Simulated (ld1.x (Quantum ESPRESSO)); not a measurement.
# A PAW potential for thorium, from input to tests

Task: generate the file, and judge it by its errors in other configurations, its logarithmic derivatives, its ghosts and its cutoff.

Program: ld1.x (Quantum ESPRESSO) 7.5. Reference atom: PBE, scalar-relativistic, spherical and spin-unpolarised. All values are calculated.

## Step 1: The atom and the settings

Typed settings, in words:

```
element                 : thorium (Th, Z = 90)
type                    : PAW
frozen core             : [Xe] 4f14 5d10
valence charge          : 12
reference configuration : 5f0 6s2 6p6 6d2 7s2 7p0
partial waves           : 6s (bound): rcut 1.95, rcutus 2.35 bohr; 7s (bound): rcut 1.95, rcutus 2.35 bohr; 6p (bound): rcut 2.75, rcutus 3.45 bohr; 7p (bound, empty): rcut 2.75, rcutus 3.45 bohr; 6d (bound): rcut 2.70, rcutus 3.30 bohr; 6d channel at 4.5 Ry: rcut 2.70, rcutus 3.30 bohr; 5f (bound, empty): rcut 1.95, rcutus 2.20 bohr; 5f channel at 0.35 Ry: rcut 1.95, rcutus 2.20 bohr
local potential         : all-electron potential smoothed inside 2.15 bohr (lloc = -2)
core correction         : Bessel-smoothed model core inside 2.20 bohr
augmentation charge     : BESSEL, radius 2.05 bohr
```

The outer shells as boxes (Hund's rule for the drawing; the calculation is spin-unpolarised):

```
[Xe] core
4f [↑↓][↑↓][↑↓][↑↓][↑↓][↑↓][↑↓]
5d [↑↓][↑↓][↑↓][↑↓][↑↓]
5f [  ][  ][  ][  ][  ][  ][  ]
6s [↑↓]
6p [↑↓][↑↓][↑↓]
6d [↑ ][↑ ][  ][  ][  ]
7s [↑↓]
7p [  ][  ][  ]
```

The nodes and maxima of the atom's own shells, from an earlier all-electron run, set the scale for the radii.

All-electron outer shells of the reference configuration (PBE, scalar-relativistic, ld1.x):

```
shell  level (eV)  outermost node (bohr)  outermost maximum (bohr)
   5p     -190.57                   0.42                      0.73
   5d      -90.90                   0.44                      0.83
   6s      -45.89                   0.81                      1.42
   6p      -23.33                   0.93                      1.67
   7s       -4.41                   1.82                      3.53
   5f       -3.80                   0.46                      1.15
   6d       -3.08                   1.13                      2.43
   7p       -1.25                   2.27                      4.89
```

## Step 2: Generating the potential

The input, Th.in:

```
 &input
   title='Th', zed=90., rel=1, dft='PBE', iswitch=3,
   config='[Rn] 5f0 6d2 7s2 7p0',
   nld=4, rlderiv=3.75, eminld=-5.0, emaxld=5.0, deld=0.02
 /
 &inputp
   pseudotype=3, lpaw=.true., tm=.true., lloc=-2, rcloc=2.15,
   nlcc=.true., new_core_ps=.true., rcore=2.20,
   which_augfun='BESSEL', rmatch_augfun=2.05,
   file_pseudopw='Th.UPF', file_wfcaegen='ae.wfc', file_wfcncgen='nc.wfc', file_beta='beta', file_chi='chi', file_wfcusgen='us.wfc'
 /
8
6S  1  0   2.00   0.00  1.95  2.35  0.0
7S  2  0   2.00   0.00  1.95  2.35  0.0
6P  2  1   6.00   0.00  2.75  3.45  0.0
7P  3  1   0.00   0.00  2.75  3.45  0.0
6D  3  2   2.00   0.00  2.70  3.30  0.0
6D  3  2   0.00   4.50  2.70  3.30  0.0
5F  4  3   0.00   0.00  1.95  2.20  0.0
5F  4  3   0.00   0.35  1.95  2.20  0.0
 &test
   configts(1)='5f0 6s2 6p6 6d2 7s2 7p0'
 /
```

Command:

```bash
$ ld1.x < Th.in > Th.out
```

Output in Th.out (without the banner and most projector matrices):

```text
     Program LD1 v.7.5
     --------------------------- All-electron run ----------------------------

     Th
     scalar relativistic calculation

     atomic number is 90.00
     dft =PBE   lsd =0 sic =0 latt =0  beta=0.20 tr2=1.0E-14
     Exchange-correlation= PBE
                           (   1   4   3   4   0   0   0)
     mesh =1289 r(mesh) =  99.50325 a.u. xmin = -7.00 dx = 0.01250
     1 Ry =  13.60569312 eV, c = 137.03599908

     n l     nl                  e(Ry)          e(Ha)          e(eV)
     1 0     1S 1( 2.00)     -8089.5431     -4044.7715   -110063.8403
     2 0     2S 1( 2.00)     -1500.0551      -750.0275    -20409.2891
     2 1     2P 1( 6.00)     -1254.6239      -627.3120    -17070.0280
     3 0     3S 1( 2.00)      -375.9619      -187.9809     -5115.2219
     3 1     3P 1( 6.00)      -307.4729      -153.7365     -4183.3821
     4 0     4S 1( 2.00)       -94.5304       -47.2652     -1286.1518
     4 1     4P 1( 6.00)       -72.1496       -36.0748      -981.6452
     3 2     3D 1(10.00)      -246.2264      -123.1132     -3350.0809
     5 0     5S 1( 2.00)       -20.8196       -10.4098      -283.2655
     5 1     5P 1( 6.00)       -14.0063        -7.0031      -190.5651
     4 2     4D 1(10.00)       -48.9976       -24.4988      -666.6457
     6 0     6S 1( 2.00)        -3.3726        -1.6863       -45.8869
     5 2     5D 1(10.00)        -6.6807        -3.3403       -90.8955
     4 3     4F 1(14.00)       -24.2109       -12.1054      -329.4061
     6 1     6P 1( 6.00)        -1.7146        -0.8573       -23.3285
     5 3     5F 1( 0.00)        -0.2796        -0.1398        -3.8045
     6 2     6D 1( 2.00)        -0.2267        -0.1133        -3.0843
     7 0     7S 1( 2.00)        -0.3244        -0.1622        -4.4131
     7 1     7P 1( 0.00)        -0.0917        -0.0459        -1.2482

     final scf error:  5.5E-15 reached in  25 iterations

     Etot =  -52895.233354 Ry,  -26447.616677 Ha, -719676.312682 eV

     Ekin =   61732.312656 Ry,   30866.156328 Ha,  839910.901767 eV
     Encl = -133468.827397 Ry,  -66734.413699 Ha,-1815935.907054 eV
     Eh   =   19748.167878 Ry,    9874.083939 Ha,  268687.511892 eV
     Exc  =    -906.886491 Ry,    -453.443245 Ha,  -12338.819287 eV

     normalization and overlap integrals

     s(1S/1S) =  1.000000  <r> =   0.0141  <r2> =    0.0003  r(max) =   0.0084
     s(2S/2S) =  1.000000  <r> =   0.0592  <r2> =    0.0042  r(max) =   0.0498
     s(2P/2P) =  1.000000  <r> =   0.0549  <r2> =    0.0037  r(max) =   0.0423
     s(3S/3S) =  1.000000  <r> =   0.1527  <r2> =    0.0267  r(max) =   0.1405
     s(3P/3P) =  1.000000  <r> =   0.1565  <r2> =    0.0284  r(max) =   0.1441
     s(4S/4S) =  1.000000  <r> =   0.3316  <r2> =    0.1240  r(max) =   0.3167
     s(4P/4P) =  1.000000  <r> =   0.3565  <r2> =    0.1442  r(max) =   0.3371
     s(3D/3D) =  1.000000  <r> =   0.1422  <r2> =    0.0236  r(max) =   0.1165
     s(5S/5S) =  1.000000  <r> =   0.6972  <r2> =    0.5430  r(max) =   0.6621
     s(5P/5P) =  1.000000  <r> =   0.7848  <r2> =    0.6909  r(max) =   0.7318
     s(4D/4D) =  1.000000  <r> =   0.3707  <r2> =    0.1581  r(max) =   0.3371
     s(6S/6S) =  1.000000  <r> =   1.5341  <r2> =    2.6264  r(max) =   1.4193
     s(5D/5D) =  1.000000  <r> =   0.9287  <r2> =    0.9792  r(max) =   0.8292
     s(4F/4F) =  1.000000  <r> =   0.3702  <r2> =    0.1610  r(max) =   0.2975
     s(6P/6P) =  1.000000  <r> =   1.8774  <r2> =    3.9618  r(max) =   1.6698
     s(5F/5F) =  1.000000  <r> =   1.6009  <r2> =    3.2182  r(max) =   1.1476
     s(6D/6D) =  1.000000  <r> =   3.1485  <r2> =   11.7241  r(max) =   2.4295
     s(7S/7S) =  1.000000  <r> =   4.0641  <r2> =   18.6376  r(max) =   3.5349
     s(7P/7P) =  1.000000  <r> =   5.9758  <r2> =   40.9644  r(max) =   4.8924

     ------------------------ End of All-electron run ------------------------

     --------------------- Generating PAW atomic setup --------------------

      Generating local potential from pseudized AE potential:
      Matching radius rcloc =   2.1500
      Enforcing V''(0)=0 (lloc=-2)

      Local pseudo, rcloc= 2.171 Estimated cut-off energy=     6.75 Ry

      Computing core charge for nlcc:

       r > 2.23 : true rho core
      Core charge pseudized with two Bessel functions
      Integrated core pseudo-charge :   1.91
      Wfc-us  6S rcutus= 2.340  Estimated cut-off energy=    10.10 Ry
      Wfc-us  7S rcutus= 2.340  Estimated cut-off energy=    20.00 Ry
      Wfc-us  6P rcutus= 3.491  Estimated cut-off energy=     7.30 Ry
      Wfc-us  7P rcutus= 3.491  Estimated cut-off energy=    13.63 Ry
      Wfc-us  6D rcutus= 3.321  Estimated cut-off energy=    10.42 Ry
      Wfc-us  6D rcutus= 3.321  Estimated cut-off energy=    13.32 Ry
      Wfc-us  5F rcutus= 2.226  Estimated cut-off energy=    32.15 Ry
      Wfc-us  5F rcutus= 2.226  Estimated cut-off energy=    43.13 Ry

     Required augmentation: BESSEL   radius:    2.050000
     Suggested rho cutoff for augmentation:  36.25 Ry

     Estimated PAW energy = -965.659168 Ryd

     The PAW screened D coefficients
     4.98054     2.05511     0.00000     0.00000     0.00000     0.00000
     0.00000     0.00000
     2.05511     0.81520     0.00000     0.00000     0.00000     0.00000
     0.00000     0.00000
     0.00000     0.00000    -0.54309     0.92186     0.00000     0.00000
     0.00000     0.00000
     0.00000     0.00000     0.92186     0.84059     0.00000     0.00000
     0.00000     0.00000
     0.00000     0.00000     0.00000     0.00000     0.16604     0.07011
     0.00000     0.00000
     0.00000     0.00000     0.00000     0.00000     0.07011     0.53058
     0.00000     0.00000
     0.00000     0.00000     0.00000     0.00000     0.00000     0.00000
    -1.26986    -0.72635
     0.00000     0.00000     0.00000     0.00000     0.00000     0.00000
    -0.72635    -0.43826

     The PAW descreened D coefficients (US)
     0.76392     0.12781     0.00000     0.00000     0.00000     0.00000
     0.00000     0.00000
     0.12781    -0.08797     0.00000     0.00000     0.00000     0.00000
     0.00000     0.00000
     0.00000     0.00000     3.18019    -1.01792     0.00000     0.00000
     0.00000     0.00000
     0.00000     0.00000    -1.01792    -2.13839     0.00000     0.00000
     0.00000     0.00000
     0.00000     0.00000     0.00000     0.00000     0.47008     1.16781
     0.00000     0.00000
     0.00000     0.00000     0.00000     0.00000     1.16781     1.18132
     0.00000     0.00000
     0.00000     0.00000     0.00000     0.00000     0.00000     0.00000
     2.52089     1.57220
     0.00000     0.00000     0.00000     0.00000     0.00000     0.00000
     1.57220     0.96715

     ------------------- End of pseudopotential generation -------------------

     [... the all-electron block is printed once more ...]


     Computing logarithmic derivative in   3.73953
     Computing logarithmic derivative in   3.73953
     Computing the partial wave expansion
     R is outside the sphere for l=    0 j= 0.00
     R is outside the sphere for l=    0 j= 0.00
     R is outside the sphere for l=    1 j= 0.00
     R is outside the sphere for l=    1 j= 0.00
     R is outside the sphere for l=    2 j= 0.00
     R is outside the sphere for l=    2 j= 0.00
     R is outside the sphere for l=    3 j= 0.00
     R is outside the sphere for l=    3 j= 0.00

     ---------------------- Testing the pseudopotential ----------------------

     Th
     scalar relativistic calculation

     atomic number is 90.00   valence charge is 12.00
     dft = SLA  PW   PBX  PBC   lsd =0 sic =0 latt =0  beta=0.20 tr2=1.0E-14
     mesh =1289 r(mesh) =  99.50325 xmin = -7.00 dx = 0.01250

     n l     nl             e AE (Ry)        e PS (Ry)    De AE-PS (Ry)
     4 3     5F   1( 0.00)       -0.27963       -0.27958       -0.00005
     1 0     6S   1( 2.00)       -3.37263       -3.37259       -0.00004
     2 1     6P   1( 6.00)       -1.71462       -1.71458       -0.00004
     3 2     6D   1( 2.00)       -0.22669       -0.22668       -0.00001
     2 0     7S   1( 2.00)       -0.32436       -0.32435       -0.00001
     3 1     7P   1( 0.00)       -0.09174       -0.09175        0.00000

     eps = 2.6E-15  iter =  7

     Etot =  -52895.233354 Ry,  -26447.616677 Ha, -719676.312682 eV
     Etotps =  -965.659161 Ry,    -482.829581 Ha,  -13138.462208 eV

     Ekin =     143.065381 Ry,      71.532690 Ha,    1946.503664 eV
     Encl =    -258.005092 Ry,    -129.002546 Ha,   -3510.338113 eV
     Ehrt =      56.167194 Ry,      28.083597 Ha,     764.193599 eV
     Ecxc =    -906.886643 Ry,    -453.443321 Ha,  -12338.821358 eV
     (Ecc =      -1.543897 Ry,      -0.771949 Ha,     -21.005794 eV)

     ---------------------- End of pseudopotential test ----------------------
```

Run time: 1.8 s. Hardware: 1 thread of Neoverse-V2, shared host. This counts the later configuration tests of the new file too.

All-electron and pseudo partial waves u(r) = r·R(r), from the program's wave files:

```csv
r (bohr),5f AE,5f PS,7p AE,7p PS
0.173,-0.3237,0.0006,-0.0016,0.0270
0.345,-0.2804,0.0089,0.0521,0.1031
0.518,0.1488,0.0406,-0.0953,0.2168
0.690,0.5178,0.1099,-0.1136,0.3489
0.862,0.7330,0.2200,-0.0269,0.4791
1.035,0.8226,0.3580,0.0801,0.5880
1.208,0.8326,0.4958,0.1595,0.6583
1.380,0.7991,0.6015,0.1983,0.6801
1.553,0.7433,0.6549,0.2002,0.6510
1.725,0.6782,0.6520,0.1739,0.5762
1.898,0.6106,0.6076,0.1284,0.4658
2.070,0.5454,0.5457,0.0722,0.3352
2.242,0.4847,0.4847,0.0110,0.1987
2.415,0.4291,0.4291,-0.0512,0.0688
2.588,0.3794,0.3794,-0.1113,-0.0445
2.760,0.3357,0.3357,-0.1672,-0.1363
2.932,0.2971,0.2971,-0.2184,-0.2077
3.105,0.2631,0.2631,-0.2645,-0.2623
3.278,0.2333,0.2333,-0.3052,-0.3051
3.450,0.2072,0.2072,-0.3403,-0.3403
3.623,0.1842,0.1842,-0.3704,-0.3704
3.795,0.1641,0.1641,-0.3952,-0.3952
3.968,0.1462,0.1462,-0.4156,-0.4156
4.140,0.1305,0.1305,-0.4315,-0.4315
4.312,0.1166,0.1166,-0.4435,-0.4435
4.485,0.1041,0.1041,-0.4520,-0.4520
```

## Step 3: Transferability test

The input, Th.test.in:

```
 &input
   title='Th', zed=90., rel=1, dft='PBE', iswitch=2,
   config='[Rn] 5f0 6d2 7s2 7p0'
 /
 &test
   file_pseudo='Th.UPF', nconf=8,
   configts(1)='5f0 6s2 6p6 6d2 7s2 7p0',
   configts(2)='5f0 6s2 6p6 6d2 7s1 7p0',
   configts(3)='5f0 6s2 6p6 6d2 7s0 7p0',
   configts(4)='5f0 6s2 6p6 6d1 7s0 7p0',
   configts(5)='5f0 6s2 6p6 6d1 7s2 7p0',
   configts(6)='5f0 6s2 6p6 6d1 7s2 7p1',
   configts(7)='5f0 6s2 6p6 6d3 7s0 7p0',
   configts(8)='5f0 6s2 6p6 6d2.5 7s1.5 7p0'
 /
```

Command:

```bash
$ ld1.x < Th.test.in > Th.test.out
```

Th.test.out, the pseudopotential blocks:

```text
     ---------------------- Testing the pseudopotential ----------------------

     Th
     scalar relativistic calculation

     atomic number is 90.00   valence charge is 12.00
     dft =SLA  PW   PBX  PBC   lsd =0 sic =0 latt =0  beta=0.20 tr2=1.0E-14
     mesh =1289 r(mesh) =  99.50325 xmin = -7.00 dx = 0.01250

     n l     nl             e AE (Ry)        e PS (Ry)    De AE-PS (Ry)
     4 3     5F   1( 0.00)       -0.27963       -0.27958       -0.00005
     1 0     6S   1( 2.00)       -3.37263       -3.37259       -0.00004
     2 1     6P   1( 6.00)       -1.71462       -1.71458       -0.00004
     3 2     6D   1( 2.00)       -0.22669       -0.22668       -0.00001
     2 0     7S   1( 2.00)       -0.32436       -0.32435       -0.00001
     3 1     7P   1( 0.00)       -0.09174       -0.09175        0.00000

     eps = 2.6E-15  iter =  7

     Etot =  -52895.233354 Ry,  -26447.616677 Ha, -719676.312686 eV
     Etotps =  -965.659161 Ry,    -482.829581 Ha,  -13138.462208 eV

     Ekin =     143.065381 Ry,      71.532690 Ha,    1946.503664 eV
     Encl =    -258.005092 Ry,    -129.002546 Ha,   -3510.338113 eV
     Ehrt =      56.167194 Ry,      28.083597 Ha,     764.193599 eV
     Ecxc =    -906.886643 Ry,    -453.443321 Ha,  -12338.821358 eV
     (Ecc =      -1.543897 Ry,      -0.771949 Ha,     -21.005794 eV)

     ---------------------- End of pseudopotential test ----------------------

     ---------------------- Testing the pseudopotential ----------------------

     Th
     scalar relativistic calculation

     atomic number is 90.00   valence charge is 12.00
     dft =SLA  PW   PBX  PBC   lsd =0 sic =0 latt =0  beta=0.20 tr2=1.0E-14
     mesh =1289 r(mesh) =  99.50325 xmin = -7.00 dx = 0.01250

     n l     nl             e AE (Ry)        e PS (Ry)    De AE-PS (Ry)
     4 3     5F   1( 0.00)       -0.71913       -0.71460       -0.00453
     1 0     6S   1( 2.00)       -3.81465       -3.80970       -0.00495
     2 1     6P   1( 6.00)       -2.15573       -2.15226       -0.00347
     3 2     6D   1( 2.00)       -0.63586       -0.63515       -0.00070
     2 0     7S   1( 1.00)       -0.69505       -0.69424       -0.00082
     3 1     7P   1( 0.00)       -0.40335       -0.40473        0.00138

     eps = 6.0E-15  iter = 19

     Etot =  -52894.727230 Ry,  -26447.363615 Ha, -719669.426515 eV
     Etotps =  -965.153210 Ry,    -482.576605 Ha,  -13131.578392 eV
     dEtot_ae =       0.506124 Ry
     dEtot_ps =       0.505951 Ry,   Delta E=       0.000173 Ry

     Ekin =     142.647680 Ry,      71.323840 Ha,    1940.820560 eV
     Encl =    -252.422243 Ry,    -126.211121 Ha,   -3434.379569 eV
     Ehrt =      51.206585 Ry,      25.603292 Ha,     696.701077 eV
     Ecxc =    -906.585232 Ry,    -453.292616 Ha,  -12334.720459 eV
     (Ecc =      -1.543897 Ry,      -0.771949 Ha,     -21.005794 eV)

     ---------------------- End of pseudopotential test ----------------------

     ---------------------- Testing the pseudopotential ----------------------

     Th
     scalar relativistic calculation

     atomic number is 90.00   valence charge is 12.00
     dft =SLA  PW   PBX  PBC   lsd =0 sic =0 latt =0  beta=0.20 tr2=1.0E-14
     mesh =1289 r(mesh) =  99.50325 xmin = -7.00 dx = 0.01250

     n l     nl             e AE (Ry)        e PS (Ry)    De AE-PS (Ry)
     4 3     5F   1( 0.00)       -1.22170       -1.21125       -0.01046  !
     1 0     6S   1( 2.00)       -4.32149       -4.31096       -0.01053  !
     2 1     6P   1( 6.00)       -2.65779       -2.65016       -0.00762  !
     3 2     6D   1( 2.00)       -1.09477       -1.09259       -0.00218
     2 0     7S   1( 0.00)       -1.10208       -1.10056       -0.00152
     3 1     7P   1( 0.00)       -0.75482       -0.75768        0.00286

     eps = 1.8E-15  iter = 19

     Etot =  -52893.831816 Ry,  -26446.915908 Ha, -719657.243785 eV
     Etotps =  -964.258868 Ry,    -482.129434 Ha,  -13119.410252 eV
     dEtot_ae =       1.401538 Ry
     dEtot_ps =       1.400293 Ry,   Delta E=       0.001245 Ry

     Ekin =     141.828418 Ry,      70.914209 Ha,    1929.673929 eV
     Encl =    -245.838024 Ry,    -122.919012 Ha,   -3344.796715 eV
     Ehrt =      46.006829 Ry,      23.003414 Ha,     625.954791 eV
     Ecxc =    -906.256090 Ry,    -453.128045 Ha,  -12330.242257 eV
     (Ecc =      -1.543897 Ry,      -0.771949 Ha,     -21.005794 eV)

     ---------------------- End of pseudopotential test ----------------------
```

5 tests gave no usable energy difference (5f0 6s2 6p6 6d1 7s0 7p0; 5f0 6s2 6p6 6d1 7s2 7p0; 5f0 6s2 6p6 6d1 7s2 7p1; 5f0 6s2 6p6 6d3 7s0 7p0; others); the test run stopped with "negative rho".

The tests as a table, with energies relative to 5f0 6s2 6p6 6d2 7s2 7p0.

```tsv
valence configuration	charge	ΔE all-electron (eV)	error AE − PS (meV)
5f0 6s2 6p6 6d2 7s1 7p0	+1	6.886	+2.4
5f0 6s2 6p6 6d2 7s0 7p0	+2	19.069	+17
```

## Step 4: Does it scatter like the atom?

Taken from the files of the generation run. The phase is arctan(r·u′/u) with u = r·R, unwrapped, with energies in Ry. A pole is an energy at which the radial function vanishes at the test radius. The pseudo phase is shifted by a multiple of π to meet the all-electron one at the reference energy. Levels narrower than the energy grid can be missing from the poles. Left out: p, where the overlap operator is not positive , so their phases aren't trusted. The last column is the largest difference on the grid between −1 and +1 Ry.

```tsv
channel	radius (bohr)	reference (Ry)	poles AE	poles PS	window around the reference with phases within 0.05 rad (Ry)	largest difference near zero (rad)
s	3.74	-0.32	-3.36, 0.89	-3.36, 0.86, 3.49	below 1.8	0.007
d	3.74	-0.23	0.20, 3.87	0.20, 3.86	below 1.4	0.011
f	3.74	-0.28	-0.23, 2.40	-0.23, 2.41	below 3.9	0.001
```

Phases (rad) along the scan:

```csv
E (Ry),d AE,d PS,s AE,s PS
-5.00,1.448,1.448,1.441,1.441
-4.48,1.441,1.441,1.432,1.432
-3.96,1.432,1.432,1.419,1.419
-3.44,1.421,1.421,1.365,1.365
-2.92,1.407,1.407,-1.744,-1.744
-2.40,1.387,1.387,-1.772,-1.772
-1.88,1.358,1.358,-1.813,-1.813
-1.36,1.307,1.306,-1.890,-1.890
-0.84,1.174,1.173,-2.102,-2.103
-0.32,-0.264,-0.265,-3.428,-3.428
0.20,-1.569,-1.571,-4.489,-4.490
0.72,-1.750,-1.756,-4.678,-4.683
1.24,-1.975,-1.998,-4.769,-4.781
1.76,-3.085,-3.240,-4.848,-4.891
2.28,-4.351,-4.375,-4.969,-5.315
2.80,-4.570,-4.576,-5.352,-7.577
3.32,-4.657,-4.659,-7.097,-7.818
3.84,-4.710,-4.711,-7.605,-7.917
4.36,-4.754,-4.754,-7.731,-8.033
4.88,-4.801,-4.801,-7.791,-8.405
```

## Step 5: Plane-wave convergence, by spherical Bessel functions

A separate test, outside the generator: the pseudo-atom's Hamiltonian at the reference potential is diagonalised in spherical Bessel functions j_l(qr) that vanish at 20 bohr, with q² up to the cutoff.

No cutoffs are read. The overlap operator is not positive in p (lowest eigenvalue -0.079), so the test is not defined there. The ghost test is not conclusive.

## Step 6: Outcome

```
                                                quantity                                                    value
                                                 cutoffs                                           not determined
                                            bound ghosts                                           not determined
                            largest test error (AE − PS)  +17 meV, for 5f0 6s2 6p6 6d2 7s0 7p0 (5 tests unsolved)
largest phase difference near zero energy, channels read                                                0.011 rad
         lowest eigenvalue of the overlap (Bessel basis)                                               -0.079 (p)
```

In words: The overlap operator is not positive definite in p, so a plane-wave run would break down once the basis is large enough. The worst unpolarised test, 5f0 6s2 6p6 6d2 7s0 7p0, is off by 17 meV on 19.1 eV; by total energies transferability rates as good where solved. The test run broke off, so later configurations gave nothing; the verdict rests on few tests. No cutoffs are read. Ghosts could not be judged. Near zero energy the phases of the channels with partial waves that could be evaluated agree within 0.011 rad. All of this concerns the isolated atom, not yet a solid.
